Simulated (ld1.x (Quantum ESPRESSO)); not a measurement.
**Br: generating and testing a TM potential**

Aim: build the potential from the settings below, then test how well it stands in for the atom: other configurations, scattering, ghost states and the plane-wave cutoff that it needs.

The numbers are computed with ld1.x (Quantum ESPRESSO) 7.5 (PBEsol, scalar-relativistic, spin-unpolarised reference atom).

### Step 1. The design

Typed settings, in words:

- element: bromine (Br, Z = 35)
- type: norm-conserving Troullier–Martins (Kleinman–Bylander form)
- frozen core: [Ar] 3d10
- valence charge: 7
- reference configuration: 4s1.75 4p5.25
- partial waves: 4s (bound): rc 1.15 bohr; 4d channel at 0.15 Ry: rc 1.50 bohr; 4p (bound): rc 1.80 bohr
- local potential: the p channel
- core correction: a·sin(br)/r model core inside 0.85 bohr

The nodes and maxima of the atom's own shells, from an earlier all-electron run, set the scale for the radii.

All-electron outer shells of the reference configuration (PBEsol, scalar-relativistic, ld1.x):

| shell | level (eV) | outermost node (bohr) | outermost maximum (bohr) |
| --- | --- | --- | --- |
| 3p | -173.65 | 0.21 | 0.48 |
| 3d | -67.10 | – | 0.43 |
| 4s | -20.34 | 0.67 | 1.41 |
| 4p | -8.01 | 0.70 | 1.66 |

### Step 2. Generation

Contents of Br.in:

```
 &input
   title='Br', zed=35., rel=1, dft='PBESOL', iswitch=3,
   config='[Ar] 3d10 4s1.75 4p5.25 4d-2',
   nld=3, rlderiv=1.95, eminld=-3.0, emaxld=5.0, deld=0.02
 /
 &inputp
   pseudotype=2, tm=.true., lloc=1,
   nlcc=.true., rcore=0.85,
   file_pseudopw='Br.UPF', file_wfcaegen='ae.wfc', file_wfcncgen='nc.wfc', file_beta='beta', file_chi='chi'
 /
3
4S  1  0   1.75   0.00  1.15  1.15  0.0
4D  3  2  -2.00   0.15  1.50  1.50  0.0
4P  2  1   5.25   0.00  1.80  1.80  0.0
 &test
   configts(1)='4s1.75 4p5.25'
 /
```

The run is started by

```bash
$ ld1.x < Br.in > Br.out
```

What the program wrote to Br.out (without the banner and most projector matrices):

```text
     Program LD1 v.7.5
     --------------------------- All-electron run ----------------------------

     Br
     scalar relativistic calculation

     atomic number is 35.00
     dft =PBESOL   lsd =0 sic =0 latt =0  beta=0.20 tr2=1.0E-14
     Exchange-correlation= PBESOL
                           (   1   4  10   8   0   0   0)
     mesh =1213 r(mesh) =  98.95369 a.u. xmin = -7.00 dx = 0.01250
     1 Ry =  13.60569312 eV, c = 137.03599908

     n l     nl                  e(Ry)          e(Ha)          e(eV)
     1 0     1S 1( 2.00)      -978.1503      -489.0752    -13308.4131
     2 0     2S 1( 2.00)      -127.3158       -63.6579     -1732.2198
     2 1     2P 1( 6.00)      -112.3245       -56.1622     -1528.2526
     3 0     3S 1( 2.00)       -17.4952        -8.7476      -238.0338
     3 1     3P 1( 6.00)       -12.7634        -6.3817      -173.6556
     3 2     3D 1(10.00)        -4.9321        -2.4660       -67.1046
     4 0     4S 1( 1.75)        -1.4947        -0.7473       -20.3363
     4 1     4P 1( 5.25)        -0.5886        -0.2943        -8.0079

     final scf error:  7.0E-15 reached in  36 iterations

     Etot =   -5209.154545 Ry,   -2604.577273 Ha,  -70874.158175 eV

     Ekin =    5321.365592 Ry,    2660.682796 Ha,   72400.867237 eV
     Encl =  -12563.965224 Ry,   -6281.982612 Ha, -170941.455252 eV
     Eh   =    2214.096892 Ry,    1107.048446 Ha,   30124.322852 eV
     Exc  =    -180.651804 Ry,     -90.325902 Ha,   -2457.893012 eV

     normalization and overlap integrals

     s(1S/1S) =  1.000000  <r> =   0.0428  <r2> =    0.0025  r(max) =   0.0279
     s(2S/2S) =  1.000000  <r> =   0.1897  <r2> =    0.0424  r(max) =   0.1584
     s(2P/2P) =  1.000000  <r> =   0.1655  <r2> =    0.0335  r(max) =   0.1280
     s(3S/3S) =  1.000000  <r> =   0.5519  <r2> =    0.3504  r(max) =   0.4817
     s(3P/3P) =  1.000000  <r> =   0.5644  <r2> =    0.3733  r(max) =   0.4817
     s(3D/3D) =  1.000000  <r> =   0.5904  <r2> =    0.4327  r(max) =   0.4305
     s(4S/4S) =  1.000000  <r> =   1.6709  <r2> =    3.2055  r(max) =   1.4115
     s(4P/4P) =  1.000000  <r> =   2.0928  <r2> =    5.1640  r(max) =   1.6606

     ------------------------ End of All-electron run ------------------------

     --------------------- Generating NC pseudopotential ---------------------

      Generating local pot.: lloc=1, matching radius rcloc =   1.8000

      Computing core charge for nlcc:

       r > 0.86 : true rho core
       r < 0.86 : rho core = a sin(br)/r    a=  25.27  b=   3.06

      Integrated core pseudo-charge :   9.85

      Wfc   4S  rcut= 1.156  Using Troullier-Martins method

      Wfc   4D  rcut= 1.484  Using Troullier-Martins method

     ------------------- End of pseudopotential generation -------------------

     [... the all-electron block is printed once more ...]


     Computing logarithmic derivative in   1.94142
     Computing logarithmic derivative in   1.94142
     Computing the partial wave expansion
     R is outside the sphere for l=    0 j= 0.00
       no projector for channel:   1
     R is outside the sphere for l=    2 j= 0.00

     ---------------------- Testing the pseudopotential ----------------------

     Br
     scalar relativistic calculation

     atomic number is 35.00   valence charge is  7.00
     dft =PBESOL   lsd =0 sic =0 latt =0  beta=0.20 tr2=1.0E-14
     mesh =1213 r(mesh) =  98.95369 xmin = -7.00 dx = 0.01250

     n l     nl             e AE (Ry)        e PS (Ry)    De AE-PS (Ry)
     1 0     4S   1( 1.75)       -1.49469       -1.49469       -0.00000
     2 1     4P   1( 5.25)       -0.58857       -0.58857        0.00000

     eps = 1.1E-15  iter =  4

     Etot =   -5209.154545 Ry,   -2604.577273 Ha,  -70874.158175 eV
     Etotps =   -47.380719 Ry,     -23.690359 Ha,    -644.647522 eV

     Ekin =       8.651065 Ry,       4.325532 Ha,     117.703735 eV
     Encl =     -51.775740 Ry,     -25.887870 Ha,    -704.444827 eV
     Ehrt =      22.312306 Ry,      11.156153 Ha,     303.574393 eV
     Ecxc =     -26.633540 Ry,     -13.316770 Ha,    -362.367771 eV
     (Ecc =     -20.619116 Ry,     -10.309558 Ha,    -280.537359 eV)
     Epseu=       0.065189 Ry,       0.032595 Ha,       0.886947 eV

     ---------------------- End of pseudopotential test ----------------------
```

It took 3.9 s on 1 thread of Intel Xeon Platinum 8259CL at 2.50GHz, shared host. (Generation and the later configuration tests together.)

Partial waves on a coarse radial grid (AE all-electron, PS pseudo):

| r (bohr) | 4s AE | 4s PS | 4p AE | 4p PS |
| --- | --- | --- | --- | --- |
| 0.090 | 0.1956 | 0.0528 | 0.2079 | 0.0043 |
| 0.180 | 0.1678 | 0.1033 | 0.0604 | 0.0171 |
| 0.270 | -0.1775 | 0.1494 | -0.1859 | 0.0383 |
| 0.360 | -0.3977 | 0.1902 | -0.3227 | 0.0679 |
| 0.450 | -0.4161 | 0.2266 | -0.3301 | 0.1058 |
| 0.540 | -0.2919 | 0.2625 | -0.2479 | 0.1516 |
| 0.630 | -0.0974 | 0.3037 | -0.1186 | 0.2049 |
| 0.720 | 0.1151 | 0.3577 | 0.0275 | 0.2648 |
| 0.810 | 0.3148 | 0.4309 | 0.1715 | 0.3299 |
| 0.900 | 0.4862 | 0.5248 | 0.3032 | 0.3984 |
| 0.990 | 0.6237 | 0.6302 | 0.4175 | 0.4677 |
| 1.080 | 0.7272 | 0.7274 | 0.5129 | 0.5347 |
| 1.170 | 0.7997 | 0.7997 | 0.5898 | 0.5962 |
| 1.260 | 0.8451 | 0.8451 | 0.6494 | 0.6492 |
| 1.350 | 0.8676 | 0.8676 | 0.6932 | 0.6915 |
| 1.440 | 0.8715 | 0.8715 | 0.7234 | 0.7220 |
| 1.530 | 0.8607 | 0.8607 | 0.7416 | 0.7411 |
| 1.620 | 0.8386 | 0.8386 | 0.7499 | 0.7498 |
| 1.710 | 0.8081 | 0.8081 | 0.7498 | 0.7498 |
| 1.800 | 0.7717 | 0.7717 | 0.7429 | 0.7429 |
| 1.890 | 0.7315 | 0.7315 | 0.7306 | 0.7306 |
| 1.980 | 0.6890 | 0.6890 | 0.7140 | 0.7140 |
| 2.070 | 0.6456 | 0.6456 | 0.6940 | 0.6940 |
| 2.160 | 0.6021 | 0.6021 | 0.6717 | 0.6717 |
| 2.250 | 0.5593 | 0.5593 | 0.6475 | 0.6475 |
| 2.340 | 0.5178 | 0.5178 | 0.6221 | 0.6221 |

### Step 3. Testing the new file in other configurations

Contents of Br.test.in:

```
 &input
   title='Br', zed=35., rel=1, dft='PBESOL', iswitch=2,
   config='[Ar] 3d10 4s1.75 4p5.25 4d-2'
 /
 &test
   file_pseudo='Br.UPF', nconf=8,
   configts(1)='4s1.75 4p5.25',
   configts(2)='4s2 4p5',
   configts(3)='4s2 4p4',
   configts(4)='4s2 4p3',
   configts(5)='4s2 4p2',
   configts(6)='4s1 4p6',
   configts(7)='4s2 4p5.3',
   configts(8)='4s1 4p5'
 /
```

The run is started by

```bash
$ ld1.x < Br.test.in > Br.test.out
```

Br.test.out, the pseudopotential blocks:

```text
     ---------------------- Testing the pseudopotential ----------------------

     Br
     scalar relativistic calculation

     atomic number is 35.00   valence charge is  7.00
     dft =PBESOL   lsd =0 sic =0 latt =0  beta=0.20 tr2=1.0E-14
     mesh =1213 r(mesh) =  98.95369 xmin = -7.00 dx = 0.01250

     n l     nl             e AE (Ry)        e PS (Ry)    De AE-PS (Ry)
     1 0     4S   1( 1.75)       -1.49469       -1.49469       -0.00000
     2 1     4P   1( 5.25)       -0.58857       -0.58857        0.00000

     eps = 1.4E-15  iter =  4

     Etot =   -5209.154545 Ry,   -2604.577273 Ha,  -70874.158175 eV
     Etotps =   -47.380719 Ry,     -23.690359 Ha,    -644.647520 eV

     Ekin =       8.651065 Ry,       4.325533 Ha,     117.703740 eV
     Encl =     -51.775740 Ry,     -25.887870 Ha,    -704.444832 eV
     Ehrt =      22.312307 Ry,      11.156153 Ha,     303.574396 eV
     Ecxc =     -26.633540 Ry,     -13.316770 Ha,    -362.367772 eV
     (Ecc =     -20.619116 Ry,     -10.309558 Ha,    -280.537359 eV)
     Epseu=       0.065189 Ry,       0.032595 Ha,       0.886947 eV

     ---------------------- End of pseudopotential test ----------------------

     ---------------------- Testing the pseudopotential ----------------------

     Br
     [...]
     n l     nl             e AE (Ry)        e PS (Ry)    De AE-PS (Ry)
     1 0     4S   1( 2.00)       -1.47978       -1.47954       -0.00024
     2 1     4P   1( 5.00)       -0.57733       -0.57735        0.00002

     eps = 6.9E-15  iter = 10

     Etot =   -5209.380599 Ry,   -2604.690299 Ha,  -70877.233787 eV
     Etotps =   -47.606757 Ry,     -23.803378 Ha,    -647.722925 eV
     dEtot_ae =      -0.226053 Ry
     dEtot_ps =      -0.226038 Ry,   Delta E=      -0.000015 Ry

     [...]
     ---------------------- End of pseudopotential test ----------------------

     ---------------------- Testing the pseudopotential ----------------------

     Br
     [...]
     n l     nl             e AE (Ry)        e PS (Ry)    De AE-PS (Ry)
     1 0     4S   1( 2.00)       -2.23456       -2.23419       -0.00037
     2 1     4P   1( 4.00)       -1.28438       -1.28428       -0.00010

     eps = 2.1E-15  iter =  9

     Etot =   -5208.457936 Ry,   -2604.228968 Ha,  -70864.680322 eV
     Etotps =   -46.683983 Ry,     -23.341992 Ha,    -635.167952 eV
     dEtot_ae =       0.696609 Ry
     dEtot_ps =       0.696735 Ry,   Delta E=      -0.000126 Ry

     [...]
     ---------------------- End of pseudopotential test ----------------------

     ---------------------- Testing the pseudopotential ----------------------

     Br
     [...]
     n l     nl             e AE (Ry)        e PS (Ry)    De AE-PS (Ry)
     1 0     4S   1( 2.00)       -3.07656       -3.07666        0.00009
     2 1     4P   1( 3.00)       -2.07585       -2.07609        0.00024

     eps = 5.5E-15  iter = 13

     Etot =   -5206.784285 Ry,   -2603.392143 Ha,  -70841.909143 eV
     Etotps =   -45.010046 Ry,     -22.505023 Ha,    -612.392867 eV
     dEtot_ae =       2.370260 Ry
     dEtot_ps =       2.370673 Ry,   Delta E=      -0.000413 Ry

     [...]
     ---------------------- End of pseudopotential test ----------------------

     ---------------------- Testing the pseudopotential ----------------------

     Br
     [...]
     n l     nl             e AE (Ry)        e PS (Ry)    De AE-PS (Ry)
     1 0     4S   1( 2.00)       -3.98665       -3.98859        0.00194
     2 1     4P   1( 2.00)       -2.93419       -2.93608        0.00189

     eps = 1.5E-16  iter =  9

     Etot =   -5204.284670 Ry,   -2602.142335 Ha,  -70807.900139 eV
     Etotps =   -42.509109 Ry,     -21.254555 Ha,    -578.365895 eV
     dEtot_ae =       4.869876 Ry
     dEtot_ps =       4.871610 Ry,   Delta E=      -0.001734 Ry

     [...]
     ---------------------- End of pseudopotential test ----------------------

     ---------------------- Testing the pseudopotential ----------------------

     Br
     [...]
     n l     nl             e AE (Ry)        e PS (Ry)    De AE-PS (Ry)
     1 0     4S   1( 1.00)       -1.53804       -1.53876        0.00072
     2 1     4P   1( 6.00)       -0.62129       -0.62124       -0.00005

     eps = 1.4E-15  iter =  9

     Etot =   -5208.470972 Ry,   -2604.235486 Ha,  -70864.857684 eV
     Etotps =   -46.696823 Ry,     -23.348412 Ha,    -635.342644 eV
     dEtot_ae =       0.683573 Ry
     dEtot_ps =       0.683896 Ry,   Delta E=      -0.000322 Ry

     [...]
     ---------------------- End of pseudopotential test ----------------------

     ---------------------- Testing the pseudopotential ----------------------

     Br
     [...]
     n l     nl             e AE (Ry)        e PS (Ry)    De AE-PS (Ry)
     1 0     4S   1( 2.00)       -1.27510       -1.27492       -0.00018
     2 1     4P   1( 5.30)       -0.38590       -0.38597        0.00007

     eps = 3.5E-15  iter = 20

     Etot =   -5209.524788 Ry,   -2604.762394 Ha,  -70879.195587 eV
     Etotps =   -47.750981 Ry,     -23.875491 Ha,    -649.685199 eV
     dEtot_ae =      -0.370243 Ry
     dEtot_ps =      -0.370263 Ry,   Delta E=       0.000020 Ry

     [...]
     ---------------------- End of pseudopotential test ----------------------

     ---------------------- Testing the pseudopotential ----------------------

     Br
     [...]
     n l     nl             e AE (Ry)        e PS (Ry)    De AE-PS (Ry)
     1 0     4S   1( 1.00)       -2.29463       -2.29533        0.00071
     2 1     4P   1( 5.00)       -1.33267       -1.33262       -0.00005

     eps = 1.3E-16  iter =  9

     Etot =   -5207.501867 Ry,   -2603.750934 Ha,  -70851.672342 eV
     Etotps =   -45.727620 Ry,     -22.863810 Ha,    -622.155968 eV
     dEtot_ae =       1.652678 Ry
     dEtot_ps =       1.653099 Ry,   Delta E=      -0.000420 Ry

     [...]
     ---------------------- End of pseudopotential test ----------------------
```

Energies count from the reference configuration 4s1.75 4p5.25; the error is all-electron less pseudo. The frozen-core shift comes from a second all-electron run, not shown, with the core orbitals held at their reference shape; it is that run's ΔE less the relaxed one.

```tsv
valence configuration	charge	ΔE all-electron (eV)	error AE − PS (meV)	frozen-core shift (meV)
4s2 4p5	0	-3.076	-0.2	+0.1
4s2 4p4	+1	9.478	-1.7	+2.5
4s2 4p3	+2	32.249	-5.6	+19
4s2 4p2	+3	66.258	-24	+73
4s1 4p6	0	9.300	-4.4	+2.4
4s2 4p5.3	-0.3	-5.037	+0.3	+0.3
4s1 4p5	+1	22.486	-5.7	+11
```

### Step 4. Does it scatter like the atom?

Taken from the files of the generation run. The phase is arctan(r·u′/u) with u = r·R, unwrapped, with energies in Ry. A pole is an energy at which the radial function vanishes at the test radius. The pseudo phase is shifted by a multiple of π to meet the all-electron one at the reference energy. Levels narrower than the energy grid can be missing from the poles. The last column is the largest difference on the grid between −1 and +1 Ry.

| channel | radius (bohr) | reference (Ry) | poles AE | poles PS | window around the reference with phases within 0.05 rad (Ry) | largest difference near zero (rad) |
| --- | --- | --- | --- | --- | --- | --- |
| s | 1.94 | -1.49 | 0.61 | 0.63 | the whole range | 0.002 |
| p | 1.94 | -0.59 | 2.33 | 2.24 | the whole range | 0.004 |
| d | 1.94 | 0.15 | none | none | the whole range | 0.002 |

Phases (rad) along the scan:

| E (Ry) | p AE | p PS | d AE | d PS |
| --- | --- | --- | --- | --- |
| -3.00 | 1.156 | 1.154 | 1.292 | 1.290 |
| -2.52 | 1.081 | 1.079 | 1.268 | 1.267 |
| -2.04 | 0.961 | 0.959 | 1.239 | 1.239 |
| -1.56 | 0.741 | 0.739 | 1.203 | 1.203 |
| -1.08 | 0.289 | 0.287 | 1.154 | 1.154 |
| -0.60 | -0.438 | -0.438 | 1.085 | 1.085 |
| -0.12 | -0.973 | -0.974 | 0.981 | 0.981 |
| 0.36 | -1.235 | -1.237 | 0.808 | 0.808 |
| 0.84 | -1.375 | -1.379 | 0.492 | 0.494 |
| 1.32 | -1.461 | -1.466 | -0.059 | -0.049 |
| 1.80 | -1.521 | -1.528 | -0.658 | -0.641 |
| 2.28 | -1.567 | -1.575 | -1.029 | -1.012 |
| 2.76 | -1.604 | -1.614 | -1.231 | -1.214 |
| 3.24 | -1.637 | -1.650 | -1.350 | -1.333 |
| 3.72 | -1.667 | -1.685 | -1.429 | -1.412 |
| 4.20 | -1.698 | -1.722 | -1.486 | -1.467 |
| 4.68 | -1.730 | -1.763 | -1.530 | -1.509 |

### Step 5. Plane-wave convergence, by spherical Bessel functions

A separate test, outside the generator: the pseudo-atom's Hamiltonian at the reference potential is diagonalised in spherical Bessel functions j_l(qr) that vanish at 20 bohr, with q² up to the cutoff.

All-electron valence levels (Ry): 4s -1.4947, 4p -0.5886. The lowest levels of each channel (Ry) by cutoff; the last column sums, over occupied levels, occupation times the distance from the level at 400 Ry. A positive value at high cutoff is not a bound level.

| cutoff (Ry) | s #1 | d #1 | p #1 | f #1 | Σ f·Δε (mRy) |
| --- | --- | --- | --- | --- | --- |
| 8 | -1.2176 | 0.0715 | -0.5735 | 0.1181 | 563.8 |
| 15 | -1.3817 | 0.0714 | -0.5792 | 0.1181 | 247.0 |
| 21 | -1.3957 | 0.0714 | -0.5849 | 0.1181 | 192.6 |
| 35 | -1.4379 | 0.0713 | -0.5883 | 0.1181 | 101.0 |
| 50 | -1.4837 | -1.4199 | -0.5885 | 0.1181 | 19.9 |
| 60 | -1.4880 | -4.4654 | -0.5886 | 0.1181 | 11.8 |
| 90 | -1.4907 | -6.7194 | -0.5886 | 0.1181 | 7.0 |
| 120 | -1.4938 | -6.8237 | -0.5886 | 0.1181 | 1.6 |
| 160 | -1.4941 | -6.8620 | -0.5886 | 0.1181 | 1.0 |
| 180 | -1.4944 | -6.8627 | -0.5886 | 0.1181 | 0.5 |
| 230 | -1.4945 | -6.8709 | -0.5886 | 0.1181 | 0.3 |
| 400 | -1.4947 | -6.8724 | -0.5886 | 0.1181 | 0.0 |

The sum stays within 10 mRy from 90 Ry and within 1 mRy from 180 Ry. The sum leaves out empty levels, which can need more. Ghost test: ghost state, bound below the all-electron valence or empty levels of the same l: d at -93.5 eV.

### Step 6. Summary of results

| quantity | value |
| --- | --- |
| cutoffs for 10 and 1 mRy, occupied levels | 90 Ry and 180 Ry |
| bound ghosts | d at -93.50 eV |
| largest test error (AE − PS) | -24 meV, for 4s2 4p2 |
| largest phase difference near zero energy, channels read | 0.004 rad |

What this shows: It has a bound ghost (d), a state that the atom doesn't have, and that rules the file out. The worst unpolarised test, 4s2 4p2, is off by 24 meV on 66.3 eV; by total energies transferability rates as good. Atomic tests can pass in spite of a ghost, since they solve only for the levels asked. The potential is hard: the looser tolerance needs 90 Ry. The slowest occupied level is 4s: taken alone it needs 120 Ry to come within 1 mRy, against 30 Ry for 4p. Near zero energy the phases of the channels with partial waves agree within 0.004 rad. These are tests on the free atom; a crystal test is still owed.
